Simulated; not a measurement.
# KBe2: structure types compared, part 3 of 4

2 trial structures of KBe2 are relaxed, then compared.

DFT PBE, scalar-relativistic, plane waves, PAW. Earlier steps stand in the parts before.

## 4. The relaxation (candidate A)

input.yaml

```yaml
crystal:
  lattice:
    - [5.7619483056, 0.0, 0.0]
    - [0.0, 5.7619483056, 0.0]
    - [0.0, 0.0, 6.3377309727]
  atoms:
    - { symbol: K, position: [0.0, 0.0, 0.0] }
    - { symbol: K, position: [0.5, 0.5, 0.5] }
    - { symbol: Be, position: [0.3714777345, 0.3714777345, 0.0] }
    - { symbol: Be, position: [0.1285222655, 0.8714777345, 0.5] }
    - { symbol: Be, position: [0.6285222655, 0.6285222655, 0.0] }
    - { symbol: Be, position: [0.8714777345, 0.1285222655, 0.5] }
basis:
  ecutwfc: 420
kpoints:
  mp_grid: { grid: [8, 8, 6] }
hamiltonian:
  xc: pbe
scf:
  occupations: { method: gaussian, width: 0.1 }
output:
  forces: true
  stress: true
  eigenvalues: true
relax:
  adjacent_minimum: "off"
  f_tol: 0.01
  max_steps: 80
  cell: { stress_tol: 0.05 }
```

The run is started by

```sh
dft run input.yaml --threads 1 --pin off --max-ram 2560MiB --backend cpu --events-out ev --progress --plain --runs-dir out
```

The log of the run:

```text
Warning: RAYON_NUM_THREADS=1 ignored (pool sized by the plan → 1); use --threads N
Engine: dft, aarch64-unknown-linux-gnu
Pseudopotentials: kind: paw
Pseudopotential: K, paw, valence charge 9, recommended cutoff 420 eV (normal), K.paw
Pseudopotential: Be, paw, valence charge 2, recommended cutoff 420 eV (normal), Be.paw
Functional definition: PBE
  parameter kappa = 0.804
  parameter beta = 0.06672455060314922
  exchange = pbe_x(kappa = kappa, mu = beta*pi^2/3)
  correlation = pbe_c(beta = beta)
Crystal: 6 atoms, lattice volume = 210.413 Å³
Basis set: ecut = 420 eV, 4137 PW (Γ), exchange–correlation on 80×80×90 points (8 copies of the dense FFT grid, shifted against one another)
Bands: 19, of which v1, the nominal top of the filled ones, is band 13 counted from 1 (12 counted from 0)
Symmetry: 16 space group operations
Space group: P42/mnm (ITA 136), of the structure as read, at distance tolerance 5.9e-5 Å
k-points: 60 of 384
Non-local potential: K, projectors of the file, l = 0: 3, l = 1: 2, l = 2: 2
Non-local potential: Be, projectors of the file, l = 0: 2, l = 1: 2, l = 2: 1
PAW form: soft (Blöchl's): semilocal exchange-correlation on the pseudo side does not see the compensation charge
PAW one-centre angular grid: K, 110 points (default); XC on 64 Gauss nodes
PAW one-centre angular grid: Be, 110 points (default); XC on 64 Gauss nodes
Initial density: superposition of atomic densities (neutral atoms: chi_scale 0, normalization atom), corrected by the library's trained network
Initial wavefunctions: pseudopotential atomic-orbital guess
Functional: x = pbe(κ = 0.804, μ = 0.2195149727645171), c = pbe(β = 0.06672455060314922)
SCF iter   1: F=—  HF=-3436.172291 eV  |F-HF|=—  |Δ(HF+E_count)|=         —  Δρ=1.74e-3  dr2=1.49e-2  ethr=1.77e-3  ⟨swp⟩=6.9  Hψ=6601  notcnv=0
preconditioner: auto → Kerker (q_TF=auto, 1.925 Å⁻¹)  [metal: Δε(μ)=0.015 eV  Ē_g=3.150 eV  σ=0.100 eV  W_gap=0.08  n_scr=26 (ndim 8)  ℏωp=8.1 eV  f_vac=0.000  D(μ)=5.26/eV (n_scr^D=28)]
SCF iter   2: F=—  HF=-3436.172635 eV  |F-HF|=—  |Δ(HF+E_count)|=   3.43e-4  Δρ=1.16e-3  dr2=6.44e-3  ethr=5.72e-5  ⟨swp⟩=1.0  Hψ=1621  notcnv=0
SCF iter   3: F=—  HF=-3436.173965 eV  |F-HF|=—  |Δ(HF+E_count)|=   1.33e-3  Δρ=3.43e-4  dr2=8.07e-4  ethr=2.48e-5  ⟨swp⟩=1.8  Hψ=1254  notcnv=0
SCF iter   4: F=—  HF=-3436.173990 eV  |F-HF|=—  |Δ(HF+E_count)|=   2.52e-5  Δρ=1.59e-4  dr2=1.21e-4  ethr=3.10e-6  ⟨swp⟩=2.0  Hψ=1305  notcnv=0
SCF iter   5: F=—  HF=-3436.174041 eV  |F-HF|=—  |Δ(HF+E_count)|=   5.06e-5  Δρ=3.03e-5  dr2=3.69e-6  ethr=4.66e-7  ⟨swp⟩=2.0  Hψ=1412  notcnv=0
SCF iter   6: F=—  HF=-3436.174024 eV  |F-HF|=—  |Δ(HF+E_count)|=   1.70e-5  Δρ=1.20e-5  dr2=6.12e-7  ethr=1.42e-8  ⟨swp⟩=2.1  Hψ=1427  notcnv=0
SCF iter   7: F=-3436.174024 eV  HF=-3436.174024 eV  |F-HF|=2.21e-9  |Δ(HF+E_count)|=   5.79e-8  Δρ=2.45e-6  dr2=2.44e-8  ethr=3.85e-10  ⟨swp⟩=6.2  Hψ=5198  notcnv=0
SCF 1 converged in 7 iterations: F = -3436.174024 eV  dr2 = 2.44e-8
relax step   1: F+E_penalty+E_count = -3436.17402397 eV  Δ(F+E_penalty+E_count) = +0.000e0 eV  max|allowed force component| = 1.775e-3 eV/Å  Δτ_max = 0.0000 Å  P = +0.091 GPa  Ω = 210.413 Å³  (7 SCF iters, dr2 threshold 1.00e-7 eV, accepted)
Crystal: 6 atoms, lattice volume = 211.842 Å³
Basis set: ecut = 420 eV, 4169 PW (Γ), exchange–correlation on 80×80×90 points (8 copies of the dense FFT grid, shifted against one another)
Initial density: handed on by an earlier stage of this run
Initial wavefunctions: those handed on with the density
iter 1 solved again at ethr=5.98e-7 eV; its pass at ethr=3.10e-3 eV (dr2=1.56e-4 eV) is discarded
SCF iter   1: F=—  HF=-3436.175090 eV  |F-HF|=—  |Δ(HF+E_count)|=         —  Δρ=1.40e-4  dr2=7.64e-5  ethr=5.98e-7  ⟨swp⟩=2.0  Hψ=6787  notcnv=0
preconditioner: auto → Kerker (q_TF=auto, 1.923 Å⁻¹)  [metal: Δε(μ)=0.006 eV  Ē_g=3.147 eV  σ=0.100 eV  W_gap=0.03  n_scr=26 (ndim 8)  ℏωp=8.1 eV  f_vac=0.000  D(μ)=5.41/eV (n_scr^D=28)]
SCF iter   2: F=—  HF=-3436.175125 eV  |F-HF|=—  |Δ(HF+E_count)|=   3.52e-5  Δρ=7.82e-5  dr2=2.33e-5  ethr=2.94e-7  ⟨swp⟩=1.0  Hψ=1140  notcnv=0
SCF iter   3: F=—  HF=-3436.175077 eV  |F-HF|=—  |Δ(HF+E_count)|=   4.80e-5  Δρ=1.36e-5  dr2=7.40e-7  ethr=8.95e-8  ⟨swp⟩=2.0  Hψ=1351  notcnv=0
SCF iter   4: F=—  HF=-3436.175077 eV  |F-HF|=—  |Δ(HF+E_count)|=   1.25e-7  Δρ=4.86e-6  dr2=7.88e-8  ethr=2.85e-9  ⟨swp⟩=2.2  Hψ=1441  notcnv=0
SCF iter   5: F=-3436.175077 eV  HF=-3436.175077 eV  |F-HF|=8.00e-11  |Δ(HF+E_count)|=   2.97e-9  Δρ=1.70e-6  dr2=1.16e-8  ethr=2.24e-10  ⟨swp⟩=4.0  Hψ=3340  notcnv=0
SCF 2 converged in 5 iterations: F = -3436.175077 eV  dr2 = 1.16e-8
relax step   2: F+E_penalty+E_count = -3436.17507681 eV  Δ(F+E_penalty+E_count) = -1.053e-3 eV  max|allowed force component| = 8.569e-3 eV/Å  Δτ_max = 0.0033 Å  P = +0.052 GPa  Ω = 211.842 Å³  energy of the carried Pulay correction = -4.778e-5 eV  (5 SCF iters, dr2 threshold 5.82e-8 eV, accepted)
Crystal: 6 atoms, lattice volume = 213.232 Å³
Basis set: ecut = 420 eV, 4201 PW (Γ), exchange–correlation on 80×80×90 points (8 copies of the dense FFT grid, shifted against one another)
iter 1 solved again at ethr=1.56e-6 eV; its pass at ethr=3.10e-3 eV (dr2=4.06e-4 eV) is discarded
SCF iter   1: F=—  HF=-3436.175383 eV  |F-HF|=—  |Δ(HF+E_count)|=         —  Δρ=2.81e-4  dr2=3.47e-4  ethr=1.56e-6  ⟨swp⟩=2.2  Hψ=6816  notcnv=0
preconditioner: auto → Kerker (q_TF=auto, 1.921 Å⁻¹)  [metal: Δε(μ)=0.002 eV  Ē_g=3.127 eV  σ=0.100 eV  W_gap=0.01  n_scr=26 (ndim 8)  ℏωp=8.0 eV  f_vac=0.000  D(μ)=5.47/eV (n_scr^D=28)]
SCF iter   2: F=—  HF=-3436.175309 eV  |F-HF|=—  |Δ(HF+E_count)|=   7.32e-5  Δρ=1.39e-4  dr2=9.01e-5  ethr=1.33e-6  ⟨swp⟩=1.0  Hψ=1140  notcnv=0
SCF iter   3: F=—  HF=-3436.175337 eV  |F-HF|=—  |Δ(HF+E_count)|=   2.79e-5  Δρ=1.57e-5  dr2=1.32e-6  ethr=3.47e-7  ⟨swp⟩=1.9  Hψ=1335  notcnv=0
SCF iter   4: F=—  HF=-3436.175292 eV  |F-HF|=—  |Δ(HF+E_count)|=   4.51e-5  Δρ=6.50e-6  dr2=1.52e-7  ethr=5.08e-9  ⟨swp⟩=2.0  Hψ=1418  notcnv=0
SCF iter   5: F=-3436.175292 eV  HF=-3436.175292 eV  |F-HF|=1.77e-9  |Δ(HF+E_count)|=   2.66e-8  Δρ=1.88e-6  dr2=1.11e-8  ethr=5.99e-11  ⟨swp⟩=2.6  Hψ=4371  notcnv=0
SCF 3 converged in 5 iterations: F = -3436.175292 eV  dr2 = 1.11e-8
relax step   3: F+E_penalty+E_count = -3436.17529205 eV  Δ(F+E_penalty+E_count) = -2.152e-4 eV  max|allowed force component| = 1.112e-2 eV/Å  Δτ_max = 0.0006 Å  P = -0.009 GPa  Ω = 213.232 Å³  energy of the carried Pulay correction = -9.415e-5 eV  (5 SCF iters, dr2 threshold 1.56e-8 eV, accepted)
Crystal: 6 atoms, lattice volume = 213.278 Å³
Basis set: ecut = 420 eV, 4217 PW (Γ), exchange–correlation on 80×80×90 points (8 copies of the dense FFT grid, shifted against one another)
iter 1 solved again at ethr=7.52e-8 eV; its pass at ethr=3.10e-3 eV (dr2=1.95e-5 eV) is discarded
SCF iter   1: F=—  HF=-3436.175329 eV  |F-HF|=—  |Δ(HF+E_count)|=         —  Δρ=7.75e-5  dr2=2.08e-5  ethr=7.52e-8  ⟨swp⟩=2.0  Hψ=6656  notcnv=0
preconditioner: auto → Kerker (q_TF=auto, 1.921 Å⁻¹)  [metal: Δε(μ)=0.003 eV  Ē_g=3.129 eV  σ=0.100 eV  W_gap=0.01  n_scr=26 (ndim 8)  ℏωp=8.0 eV  f_vac=0.000  D(μ)=5.49/eV (n_scr^D=28)]
SCF iter   2: F=—  HF=-3436.175384 eV  |F-HF|=—  |Δ(HF+E_count)|=   5.48e-5  Δρ=3.90e-5  dr2=5.31e-6  ethr=7.52e-8  ⟨swp⟩=1.0  Hψ=1140  notcnv=0
SCF iter   3: F=—  HF=-3436.175336 eV  |F-HF|=—  |Δ(HF+E_count)|=   4.71e-5  Δρ=2.37e-6  dr2=2.88e-8  ethr=2.04e-8  ⟨swp⟩=1.9  Hψ=1343  notcnv=0
SCF iter   4: F=-3436.175336 eV  HF=-3436.175336 eV  |F-HF|=1.77e-10  |Δ(HF+E_count)|=   1.03e-8  Δρ=8.76e-7  dr2=3.65e-9  ethr=2.97e-11  ⟨swp⟩=4.4  Hψ=3512  notcnv=0
SCF 4 converged in 4 iterations: F = -3436.175336 eV  dr2 = 3.65e-9
relax step   4: F+E_penalty+E_count = -3436.17533642 eV  Δ(F+E_penalty+E_count) = -4.437e-5 eV  max|allowed force component| = 1.916e-3 eV/Å  Δτ_max = 0.0016 Å  P = -0.000 GPa  Ω = 213.278 Å³  energy of the carried Pulay correction = -9.587e-5 eV  (4 SCF iters, dr2 threshold 7.73e-9 eV, accepted)
Initial wavefunctions: pseudopotential atomic-orbital guess (no wavefunctions were taken with the density)
iter 1 solved again at ethr=5.46e-6 eV; its pass at ethr=3.10e-3 eV (dr2=1.42e-3 eV) is discarded
SCF iter   1: F=—  HF=-3436.175420 eV  |F-HF|=—  |Δ(HF+E_count)|=         —  Δρ=6.57e-6  dr2=1.87e-8  ethr=5.46e-6  ⟨swp⟩=2.0  Hψ=8562  notcnv=0
eigensolver tolerance schedule: the retry pair's looser diagonalisation over-reported the residual by 75944.19 of it (diagonalisation noise at an unbounded share of the residual, at the tolerance the schedule requests for it); recorded, not acted on — ethr = c·dr2/N_el stays at c = 1.0e-1
preconditioner: auto → Kerker (q_TF=auto, 1.921 Å⁻¹)  [metal: Δε(μ)=0.003 eV  Ē_g=3.128 eV  σ=0.100 eV  W_gap=0.01  n_scr=26 (ndim 8)  ℏωp=8.0 eV  f_vac=0.000  D(μ)=5.49/eV (n_scr^D=28)]
SCF iter   2: F=—  HF=-3436.175438 eV  |F-HF|=—  |Δ(HF+E_count)|=   1.85e-5  Δρ=2.67e-6  dr2=4.38e-9  ethr=7.20e-11  ⟨swp⟩=3.2  Hψ=2801  notcnv=0
SCF iter   3: F=—  HF=-3436.175439 eV  |F-HF|=—  |Δ(HF+E_count)|=   1.72e-7  Δρ=1.37e-6  dr2=1.48e-9  ethr=1.69e-11  ⟨swp⟩=2.3  Hψ=1641  notcnv=0
SCF iter   4: F=—  HF=-3436.175439 eV  |F-HF|=—  |Δ(HF+E_count)|=   5.91e-8  Δρ=2.08e-7  dr2=1.33e-10  ethr=5.70e-12  ⟨swp⟩=3.0  Hψ=2077  notcnv=0
SCF iter   5: F=-3436.175439 eV  HF=-3436.175439 eV  |F-HF|=4.96e-11  |Δ(HF+E_count)|=  1.97e-10  Δρ=7.75e-8  dr2=1.05e-11  ethr=1.00e-12  ⟨swp⟩=5.0  Hψ=4060  notcnv=0
SCF 5 converged in 5 iterations: F = -3436.175439 eV  dr2 = 1.05e-11
relax step   5: F+E_penalty+E_count = -3436.17543873 eV  Δ(F+E_penalty+E_count) = -1.023e-4 eV  max|allowed force component| = 1.914e-3 eV/Å  Δτ_max = 0.0000 Å  P = +0.000 GPa  Ω = 213.278 Å³  stress off target by 1.51e-3 GPa  SCF on the basis re-selected at this cell (its energy is not comparable with the rows above)  (5 SCF iters)
basis re-selected at this cell: Δ(F+E_penalty+E_count) = -1.023e-4 eV, ΔP = +0.001 GPa vs the last step (what re-selecting the basis moved, of the pressure what is left beyond the Pulay correction that the steps carried, after the strain that the cell walked since its last selection, with what the two solves' SCF thresholds leave and, on support functions, any second-order correction that the steps lacked; it is no measure of the basis error at this ecutwfc). This SCF's stress stands 1.51e-3 GPa from its target on what of the cell is left free (relax.cell.stress_tol is 5.00e-2 GPa) and its largest allowed force component is 1.91e-3 eV/Å (relax.f_tol is 1.00e-2 eV/Å): within both
SCF converged after 5 iterations
Free energy (F): -3436.175439 eV
Harris-Foulkes:  -3436.175439 eV  (|F-HF|=4.96e-11)
Internal energy: -3436.148000 eV  (E = F + TS)
E sigma→0 (E₀):  -3436.161720 eV
Entropy (-TS):   -0.027438 eV (-4.573 meV/atom)
Fermi energy:    1.154365 eV
--- Per-component energies (eV) ---
  E_band       = -282.588052
  E_kinetic    = 560.171916
  E_local      = -1562.410926  (includes V_loc(G=0)·N_el)
  E_nonlocal   = 50.508633
  E_hartree    = 562.432017
  E_xc         = -333.144312
  E_vxc        = -391.665642  (∫ρ·V_xc dr)
  E_paw        = -1802.317223  (= ΣΔE_a)
  E_vpaw       = -64.056015  (= ΣTr[D̂ρ^β])
  E_aug_tail   = -0.000008  (compensation charges beyond the density's cutoff)
  E_ewald      = -911.388096
  E_smearing   = -0.027438  (= −TS)
  E_closure    = -0.000000  (closes the sum)
  Σ components = -3436.175439   (vs F -3436.175439, Δ=0.00e0)
--- Forces (eV/Å), atoms counted from 1 ---
  atom   1  K      0.00000000    -0.00000000     0.00000000
  atom   2  K      0.00000000     0.00000000     0.00000000
  atom   3  Be    -0.00191437    -0.00191437     0.00000000
  atom   4  Be     0.00191437    -0.00191437     0.00000000
  atom   5  Be     0.00191437     0.00191437     0.00000000
  atom   6  Be    -0.00191437     0.00191437     0.00000000
  max |Σ_I F_I| component: 1.39e-17 eV/Å
--- Stress (GPa, compression-positive) ---
       -0.000086       0.000000       0.000000
        0.000000      -0.000086       0.000000
        0.000000       0.000000       0.001513
  P = ⅓ Tr σ = 0.0004 GPa (0.004 kbar)
--- Band table (eV; the first three rows and the last of 60) ---
  k-point 0: bands = ["-29.4749", "-29.4734", "-13.0246", "-13.0246", "-13.0175", "-12.9945", "-12.9697", "-12.9697", "-3.3929", "-2.3047", "0.8151", "0.8151", "0.8503", "1.2711", "1.6970", "2.0795", "2.6584", "2.6584", "2.9032"]
  k-point 1: bands = ["-29.4748", "-29.4735", "-13.0242", "-13.0242", "-13.0169", "-12.9970", "-12.9701", "-12.9701", "-3.3079", "-2.3383", "0.6694", "0.8377", "0.8377", "1.2133", "1.8898", "2.1706", "2.4401", "2.4401", "2.7262"]
  k-point 2: bands = ["-29.4745", "-29.4738", "-13.0233", "-13.0233", "-13.0144", "-13.0030", "-12.9709", "-12.9709", "-3.0741", "-2.4823", "0.5287", "0.8909", "0.8909", "0.9948", "2.1315", "2.1315", "2.1408", "2.4405", "2.4515"]
  k-point 59: bands = ["-29.4740", "-29.4740", "-13.0275", "-13.0275", "-13.0087", "-13.0087", "-12.9754", "-12.9754", "-2.3757", "-2.3757", "0.0265", "0.0265", "0.7410", "0.7410", "0.8597", "0.8597", "2.4740", "2.4740", "4.7907"]
--- Relaxed structure (4 steps of the walk, 4 accepted, 1 SCFs on fresh bases) ---
  F+E_penalty+E_count = -3436.17543873 eV   max|allowed force component| = 1.914e-3 eV/Å   (the final SCF, on the basis selected at the relaxed cell)
  cell:  # Å, volume = 213.2780 Å³
    - [5.802689795712246, -8.162635346901641e-35, 0.0]
    - [-2.682008756839111e-34, 5.802689795712246, 0.0]
    - [0.0, 0.0, 6.3341358917378106]
  atoms:
    - { symbol: K, position: [1.2544393145998362e-20, -1.2544393145998514e-20, 0.0] }
    - { symbol: K, position: [0.5, 0.5, 0.5] }
    - { symbol: Be, position: [0.37201026826506517, 0.37201026826506517, 0.0] }
    - { symbol: Be, position: [0.1279897317349348, 0.8720102682650652, 0.5] }
    - { symbol: Be, position: [0.6279897317349349, 0.6279897317349349, 0.0] }
    - { symbol: Be, position: [0.8720102682650652, 0.1279897317349348, 0.5] }
```

Wall time 58 s (1 thread of Arm Neoverse V1, shared host); peak memory 0.52 GiB.

The steps of the relaxation:

```
step  energy from step 1 (eV/cell)  largest force component (eV/Å)  pressure (GPa)  volume (Å³)
   1                        0.0000                          0.0018            0.09       210.41
   2                       -0.0011                          0.0086            0.05       211.84
   3                       -0.0013                          0.0111           -0.01       213.23
   4                       -0.0013                          0.0019            0.00       213.28
   5                       -0.0014                          0.0019            0.00       213.28
```

Step 1 is the start. Step 5 repeats the geometry before it on a plane-wave basis chosen anew for that cell, so its energy need not be comparable with the rows above.

|  | before | after | change |
| --- | --- | --- | --- |
| a (Å) | 5.762 | 5.803 | +0.7 % |
| b (Å) | 5.762 | 5.803 | +0.7 % |
| c (Å) | 6.338 | 6.334 | -0.1 % |
| volume (Å³/atom) | 35.07 | 35.55 | +1.4 % |
| shortest distance (Å) | 2.095 | 2.101 | +0.3 % |
| space group (0.01 Å) | P4_2/mnm | P4_2/mnm | same |

Forces and stress were held to the start's 16 operations: a distortion of lower symmetry was not tested.

## 5. Candidate B: cubic Laves (C15) type (Fd-3m, No. 227)

The structure is cubic, space group Fd-3m (No. 227). Conventional cell: a = 7.478 Å, b = 7.478 Å, c = 7.478 Å, α = 90.00°, β = 90.00°, γ = 90.00°. K (site symmetry -43m) is surrounded by 12 Be at 3.10 Å and 4 K at 3.24 Å. Around Be (site symmetry -3m) lie 6 Be at 2.64 Å.

```cif
data_structure
_symmetry_space_group_name_H-M 'Fd-3m:1'
_symmetry_Int_Tables_number 227
_cell_length_a 7.4775
_cell_length_b 7.4775
_cell_length_c 7.4775
_cell_angle_alpha 90.000
_cell_angle_beta 90.000
_cell_angle_gamma 90.000
_cell_volume 418.09
loop_
_atom_site_label
_atom_site_type_symbol
_atom_site_symmetry_multiplicity
_atom_site_Wyckoff_symbol
_atom_site_fract_x
_atom_site_fract_y
_atom_site_fract_z
_atom_site_occupancy
K1 K 8 b 0.00000 0.00000 0.50000 1
Be1 Be 16 c 0.12500 0.12500 0.12500 1
```

## 6. Probe: one point at the start (candidate B)

input.yaml

```yaml
crystal:
  lattice:
    - [0.0, 3.7387654225, 3.7387654225]
    - [3.7387654225, 0.0, 3.7387654225]
    - [3.7387654225, 3.7387654225, 0.0]
  atoms:
    - { symbol: K, position: [0.0, 0.0, 0.0] }
    - { symbol: K, position: [0.25, 0.25, 0.25] }
    - { symbol: Be, position: [0.625, 0.625, 0.625] }
    - { symbol: Be, position: [0.125, 0.625, 0.625] }
    - { symbol: Be, position: [0.625, 0.625, 0.125] }
    - { symbol: Be, position: [0.625, 0.125, 0.625] }
basis:
  ecutwfc: 420
kpoints:
  mp_grid: { grid: [4, 4, 4] }
hamiltonian:
  xc: pbe
scf:
  occupations: { method: gaussian, width: 0.1 }
  lower_state_search: "off"
output:
  forces: true
  stress: true
  eigenvalues: true
```

The run is started by

```sh
dft run input.yaml --threads 1 --pin off --max-ram 2560MiB --backend cpu --events-out ev --progress --plain --runs-dir out
```

The log of the run, cut to the lines that bear on the results:

```text
Warning: RAYON_NUM_THREADS=1 ignored (pool sized by the plan → 1); use --threads N
[...]
Pseudopotentials: kind: paw
Pseudopotential: K, paw, valence charge 9, recommended cutoff 420 eV (normal), K.paw
Pseudopotential: Be, paw, valence charge 2, recommended cutoff 420 eV (normal), Be.paw
Functional definition: PBE
[...]
Crystal: 6 atoms, lattice volume = 104.524 Å³
[...]
  atom   6  Be     0.00000000     0.00000000    -0.00000000
[...]
--- Stress (GPa, compression-positive) ---
        3.542246       0.000000      -0.000000
       -0.000000       3.542246      -0.000000
       -0.000000      -0.000000       3.542246
  P = ⅓ Tr σ = 3.5422 GPa (35.422 kbar)
--- Band table (eV; the first three rows and the last of 8) ---
  k-point 0: bands = ["-24.7733", "-24.5324", "-8.5092", "-8.5092", "-8.5092", "-8.0831", "-8.0831", "-8.0831", "-0.7737", "3.5212", "5.1968", "5.1968", "5.1968", "5.7968", "5.7968", "6.1917", "6.1917", "6.1917", "11.0901"]
[...]
```

Wall time 1.3 s (1 thread of Arm Neoverse V1, shared host); peak memory 0.31 GiB.

Read-out: pressure 3.5 GPa, largest force 0.00 eV/Å, gap on this mesh none (metal). By this gap the next run takes a mesh of 10×10×10.

(Part 3 of 4 ends here.)
